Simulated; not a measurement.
The system is MoSe.

```
Mo Se
1.0
     0.00000    2.89288    2.89288
     2.89288    0.00000    2.89288
     2.89288    2.89288    0.00000
Mo Se
1 1
Cartesian
  0.0000 0.0000 0.0000
  2.8929 2.8929 2.8929
```

The cell was built by a generator and needn't be a form met in nature.

```yaml
Program: an electronic-structure code
Task: relaxation of cell and atoms
Functional: B3LYP
Potentials_or_basis: built-in PAW
Cutoff: "420 eV (not typed: the program's choice for these potentials)"
k_mesh: 4 × 4 × 4
Occupations: fermi-dirac, width 0.05 eV
Spin: no spin polarisation
```

At the start: volume 24.21 Å³/atom.

Q: Where does the relaxation end?

A: It ends after 6 steps and the volume is 18.13 Å³/atom (-25.1 %); space group Fm-3m (No. 225, to 0.05 Å).

Step by step:
```csv
step,energy change (eV),largest force (eV/Å),volume (Å³)
1,0.0000,0.0000,48.42
2,-0.7131,0.0000,41.68
3,-0.9687,0.0000,35.59
4,-0.9734,0.0000,36.39
5,-0.9737,0.0000,36.25
6,-0.9721,0.0000,36.25
```

Final structure:
```xyz
2
Lattice="0.0000 2.6268 2.6268 2.6268 0.0000 2.6268 2.6268 2.6268 0.0000" Properties=species:S:1:pos:R:3 pbc="T T T"
Mo    0.0000    0.0000    0.0000
Se    2.6268    2.6268    2.6268
```

Caveat: the k mesh is coarse (spacing up to 0.47 Å⁻¹), so the values aren't converged, least of all with exact exchange; the volume moved by over 15 %; the plane-wave basis is chosen anew once the cell has moved, so the energies of steps on either side of that aren't comparable; the PAW data sets come from PBE, with cores solved anew for the run's functional, which leaves a small shift of forces and pressure.

A run of the B3LYP cell relaxation behind this (2 atoms in its input) took 86 s of wall time on 2 threads of Intel Xeon Platinum 8259CL (Skylake/Cascade Lake), with a peak memory of 0.89 GiB. Command: `dft run input.yaml --threads 2 --pin off --max-ram 5632MiB --backend cpu --events-out ev --progress --plain --runs-dir out`. The host was shared, so the time is rough. The program was a development build.
